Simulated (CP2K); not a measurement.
# One shape, several levels: doublet CH3F3Si+

We compute a comparison of 3 runs (AM1, PM3, PM6) of doublet CH3F3Si+. 

The results are computed with CP2K 2026.2.

4 further runs of the same task are left out: 1 that didn't finish, 3 set aside as unsound or not needed.

## 1. The system as given

CH3F3Si+ has 8 atoms, charge +1, and is taken as a doublet. As SMILES of the parent species, `C[Si](F)(F)F`. The shape is that of a PBE0-D4/def2-TZVP optimisation. That shape belongs to the parent species and isn't relaxed for this state.

Bond lengths: C1–Si2 1.828 Å, Si2–F3 1.579 Å, Si2–F4 1.579 Å, Si2–F5 1.579 Å, C1–H6 1.092 Å, C1–H7 1.092 Å, C1–H8 1.092 Å. Some angles: C1–Si2–F3 111.8°, C1–Si2–F4 111.8°, C1–Si2–F5 111.8°, F3–Si2–F4 107.1°, F3–Si2–F5 107.1°, F4–Si2–F5 107.1°, Si2–C1–H6 110.5°, Si2–C1–H7 110.5°, Si2–C1–H8 110.5°, H6–C1–H7 108.4°.

## 2. A single-point energy at AM1 (run 1)

qs.inp reads:

```
&GLOBAL
  PROJECT_NAME qs
  RUN_TYPE ENERGY
  PRINT_LEVEL MEDIUM
&END GLOBAL
&FORCE_EVAL
  METHOD Quickstep
  &DFT
    CHARGE 1
    MULTIPLICITY 2
    SPIN_POLARIZED T
    ! Quickstep
    &QS
      METHOD AM1
      EPS_DEFAULT 1.0E-10
      &SE
        &COULOMB
          CUTOFF [angstrom] 50
          RC_RANGE [angstrom] 0
        &END COULOMB
        &EXCHANGE
          CUTOFF [angstrom] 50
          RC_RANGE [angstrom] 0
        &END EXCHANGE
      &END SE
    &END QS
    &POISSON
      PERIODIC NONE
      POISSON_SOLVER ANALYTIC
    &END POISSON
    ! SCF settings
    &SCF
      SCF_GUESS ATOMIC
      EPS_SCF 1.0E-06
      MAX_SCF 30
      &OT
        MINIMIZER DIIS
        PRECONDITIONER FULL_ALL
      &END OT
      &OUTER_SCF
        EPS_SCF 1.0E-06
        MAX_SCF 8
      &END OUTER_SCF
    &END SCF
    ! extra output
    &PRINT
      &MOMENTS
        PERIODIC F
        REFERENCE COM
        MAX_MOMENT 1
      &END MOMENTS
      &MO_CUBES
        NLUMO 5
        NHOMO -1
        WRITE_CUBE F
      &END MO_CUBES
      &HIRSHFELD OFF
      &END HIRSHFELD
    &END PRINT
  &END DFT
  &SUBSYS
    ! vacuum box
    &CELL
      ABC 11.6 10.9 11.5
      PERIODIC NONE
    &END CELL
    &COORD
      C     -0.805300    -0.182700     0.524000
      Si     0.702800     0.141500    -0.456400
      F      1.973400    -0.547200     0.179200
      F      0.569400    -0.403000    -1.932400
      F      1.014000     1.686000    -0.557800
      H     -1.002200    -1.255200     0.579500
      H     -0.690300     0.199900     1.540100
      H     -1.669800     0.303700     0.067900
    &END COORD
    &TOPOLOGY
      &CENTER_COORDINATES
      &END CENTER_COORDINATES
    &END TOPOLOGY
  &END SUBSYS
&END FORCE_EVAL
```

On the command line:

```sh
$ OMP_NUM_THREADS=1 cp2k.psmp qs.inp > qs.out
```

The program printed:

```text
CP2K| version string:                                       CP2K version 2026.2
[...]
 GLOBAL| Method name                                                        CP2K
[...]
 GLOBAL| Run type                                                         ENERGY
[...]
                             - Atoms:                                          8
[...]
                             - Spherical basis functions:                     23
[...]
 Number of electrons:                                                         16
[...]
     1 OT DIIS     0.15E+00    0.0     0.14923135       -57.9452048166 -5.79E+01
[...]
    10 OT DIIS     0.15E+00    0.0     0.00000081       -62.6034222519 -9.39E-10
  *** SCF run converged in    10 steps ***
  Core-core repulsion energy [eV]:                           2407.62664050798867
  Core Hamiltonian energy [eV]:                             -2871.72219503506449
  Two-electron integral energy [eV]:                        -2478.86039820926453
  Electronic energy [eV]:                                   -4111.15239413969630
  Total energy [eV]:                                        -1703.52575363170786
  Atomic reference energy [eV]:                              1702.22480480520881
  Heat of formation [kcal/mol]:                               -30.00059501727376
[...]
 SE_DIPOLE| Moment [Debye]          5.46505801       1.17468541      -3.55358465
 SE_DIPOLE| Derivative [a.u.]       0.00000000       0.00000000       0.00000000
 *** WARNING in qs_scf_post_se.F:140 :: Printing of MO cube files not ***
 *** implemented for Semi-Empirical method.                           ***
 ENERGY| Total FORCE_EVAL ( QS ) energy [hartree]            -62.603422251943329
[...]
```

It took 0.93 s on 1 thread of Arm Neoverse V1, shared host.

## 3. The energy at PM3 (run 2)

job.inp reads:

```
&GLOBAL
    PROJECT_NAME job
    RUN_TYPE ENERGY
    PRINT_LEVEL MEDIUM
&END

&FORCE_EVAL
    METHOD QUICKSTEP
    &DFT
        CHARGE 1
        MULTIPLICITY 2
        UNRESTRICTED_KOHN_SHAM T
        &QS
            METHOD PM3
            EPS_DEFAULT 1.0E-10
            &SE
                &COULOMB
                    CUTOFF [angstrom] 50
                    RC_RANGE [angstrom] 0
                &END
                &EXCHANGE
                    CUTOFF [angstrom] 50
                    RC_RANGE [angstrom] 0
                &END
            &END
        &END
        &POISSON
            PERIODIC NONE
            POISSON_SOLVER ANALYTIC
        &END
        &SCF
            SCF_GUESS ATOMIC
            EPS_SCF 1.0E-06
            MAX_SCF 40
            &OT
                MINIMIZER DIIS
                PRECONDITIONER FULL_SINGLE_INVERSE
            &END
            &OUTER_SCF
                EPS_SCF 1.0E-06
                MAX_SCF 8
            &END
        &END
        &PRINT
            &MOMENTS
                PERIODIC F
                REFERENCE COM
                MAX_MOMENT 1
            &END
            &MO_CUBES
                NLUMO 5
                NHOMO -1
                WRITE_CUBE F
            &END
            &HIRSHFELD OFF
            &END
        &END
    &END
    &SUBSYS
        &CELL
            ABC 11.6 10.9 11.5
            PERIODIC NONE
        &END
        &COORD
            C     -0.805300    -0.182700     0.524000
            Si     0.702800     0.141500    -0.456400
            F      1.973400    -0.547200     0.179200
            F      0.569400    -0.403000    -1.932400
            F      1.014000     1.686000    -0.557800
            H     -1.002200    -1.255200     0.579500
            H     -0.690300     0.199900     1.540100
            H     -1.669800     0.303700     0.067900
        &END
        &TOPOLOGY
            &CENTER_COORDINATES
            &END
        &END
    &END
&END
```

On the command line:

```sh
$ OMP_NUM_THREADS=1 cp2k.psmp -i job.inp -o job.out
```

The program printed:

```text
CP2K| version string:                                       CP2K version 2026.2
[...]
 GLOBAL| Method name                                                        CP2K
[...]
 GLOBAL| Run type                                                         ENERGY
[...]
                             - Atoms:                                          8
[...]
                             - Spherical basis functions:                     23
[...]
 Number of electrons:                                                         16
[...]
     1 OT DIIS     0.80E-01    0.0     0.12114188       -53.0496975129 -5.30E+01
[...]
    14 OT DIIS     0.80E-01    0.0     0.00000085       -57.1160171219 -3.10E-10
  *** SCF run converged in    14 steps ***
  Core-core repulsion energy [eV]:                           2143.37840031229371
  Core Hamiltonian energy [eV]:                             -2661.01394049461032
  Two-electron integral energy [eV]:                        -2073.14065216131166
  Electronic energy [eV]:                                   -3697.58426657526616
  Total energy [eV]:                                        -1554.20586626297222
  Atomic reference energy [eV]:                              1552.13583980520821
  Heat of formation [kcal/mol]:                               -47.73594792467522
[...]
 SE_DIPOLE| Moment [Debye]          5.33493967       1.14660788      -3.46902223
 SE_DIPOLE| Derivative [a.u.]       0.00000000       0.00000000       0.00000000
 *** WARNING in qs_scf_post_se.F:140 :: Printing of MO cube files not ***
 *** implemented for Semi-Empirical method.                           ***
 ENERGY| Total FORCE_EVAL ( QS ) energy [hartree]            -57.116017121948126
[...]
```

It took 1.1 s on 1 thread of Arm Neoverse V1, shared host.

## 4. A single-point energy at PM6 (run 3)

mol.inp reads:

```
&GLOBAL
  PROJECT mol
  RUN_TYPE ENERGY
  PRINT_LEVEL MEDIUM
&END GLOBAL
&FORCE_EVAL
  METHOD Quickstep
  &DFT
    CHARGE 1
    MULTIPLICITY 2
    UKS T
    &QS
      METHOD PM6
      EPS_DEFAULT 1.0E-10
      &SE
        &COULOMB
          CUTOFF [angstrom] 50
          RC_RANGE [angstrom] 0
        &END COULOMB
        &EXCHANGE
          CUTOFF [angstrom] 50
          RC_RANGE [angstrom] 0
        &END EXCHANGE
      &END SE
    &END QS
    &POISSON
      PERIODIC NONE
      POISSON_SOLVER ANALYTIC
    &END POISSON
    &SCF
      SCF_GUESS ATOMIC
      EPS_SCF 1.0E-07
      MAX_SCF 40
      &OT
        MINIMIZER CG
        PRECONDITIONER FULL_SINGLE_INVERSE
      &END OT
      &OUTER_SCF
        EPS_SCF 1.0E-07
        MAX_SCF 10
      &END OUTER_SCF
    &END SCF
    &PRINT
      &MOMENTS
        PERIODIC F
        REFERENCE COM
        MAX_MOMENT 1
      &END MOMENTS
      &MO_CUBES
        NLUMO 3
        NHOMO -1
        WRITE_CUBE F
      &END MO_CUBES
      &HIRSHFELD OFF
      &END HIRSHFELD
    &END PRINT
  &END DFT
  &SUBSYS
    &CELL
      ABC 15.6 14.9 15.5
      PERIODIC NONE
    &END CELL
    &COORD
      C      6.842900     7.051900     8.470150
      Si     8.351000     7.376100     7.489750
      F      9.621600     6.687400     8.125350
      F      8.217600     6.831600     6.013750
      F      8.662200     8.920600     7.388350
      H      6.646000     5.979400     8.525650
      H      6.957900     7.434500     9.486250
      H      5.978400     7.538300     8.014050
    &END COORD
  &END SUBSYS
&END FORCE_EVAL
```

On the command line:

```sh
$ OMP_NUM_THREADS=1 cp2k.psmp mol.inp > mol.out
```

The program printed:

```text
CP2K| version string:                                       CP2K version 2026.2
[...]
 GLOBAL| Method name                                                        CP2K
[...]
 GLOBAL| Run type                                                         ENERGY
[...]
                             - Atoms:                                          8
[...]
                             - Spherical basis functions:                     28
[...]
 Number of electrons:                                                         16
[...]
     1 OT CG       0.80E-01    0.0     0.16079939       -54.9635736629 -5.50E+01
[...]
    20 OT CG       0.45E+00    0.0     0.00000008       -60.4419884411 -4.51E-12
  *** SCF run converged in    20 steps ***
  Core-core repulsion energy [eV]:                           2220.68589352354320
  Core Hamiltonian energy [eV]:                             -2748.32829685763272
  Two-electron integral energy [eV]:                        -2234.13549037958501
  Electronic energy [eV]:                                   -3865.39604204742545
  Total energy [eV]:                                        -1644.71014852388225
  Atomic reference energy [eV]:                              1643.18971230520833
  Heat of formation [kcal/mol]:                               -35.06209492404596
[...]
 SE_DIPOLE| Moment [Debye]          6.33508155       1.36166255      -4.11944790
 SE_DIPOLE| Derivative [a.u.]       0.00000000       0.00000000       0.00000000
 *** WARNING in qs_scf_post_se.F:140 :: Printing of MO cube files not ***
 *** implemented for Semi-Empirical method.                           ***
 ENERGY| Total FORCE_EVAL ( QS ) energy [hartree]            -60.441988441084256
[...]
```

Run time: 1.6 s. Hardware: 1 thread of Arm Neoverse V1, shared host.

## 5. The series

```
run  level  iteration cap    ot preconditioner  energy (Eh)  heat of formation (kcal/mol)  wall time
  1    AM1             30             FULL_ALL   -62.603422                         -30.0     0.93 s
  2    PM3             40  FULL_SINGLE_INVERSE   -57.116017                         -47.7      1.1 s
  3    PM6             40  FULL_SINGLE_INVERSE   -60.441988                         -35.1      1.6 s
```

## 6. Outcome

| quantity | value |
| --- | --- |
| run 3: total energy | -60.44199 Eh |
| run 3: heat of formation | -35.1 kcal/mol |

Force-field and semi-empirical energies have zeros of their own, so their totals don't compare. All runs together took 3.6 s, the longest 1.6 s.
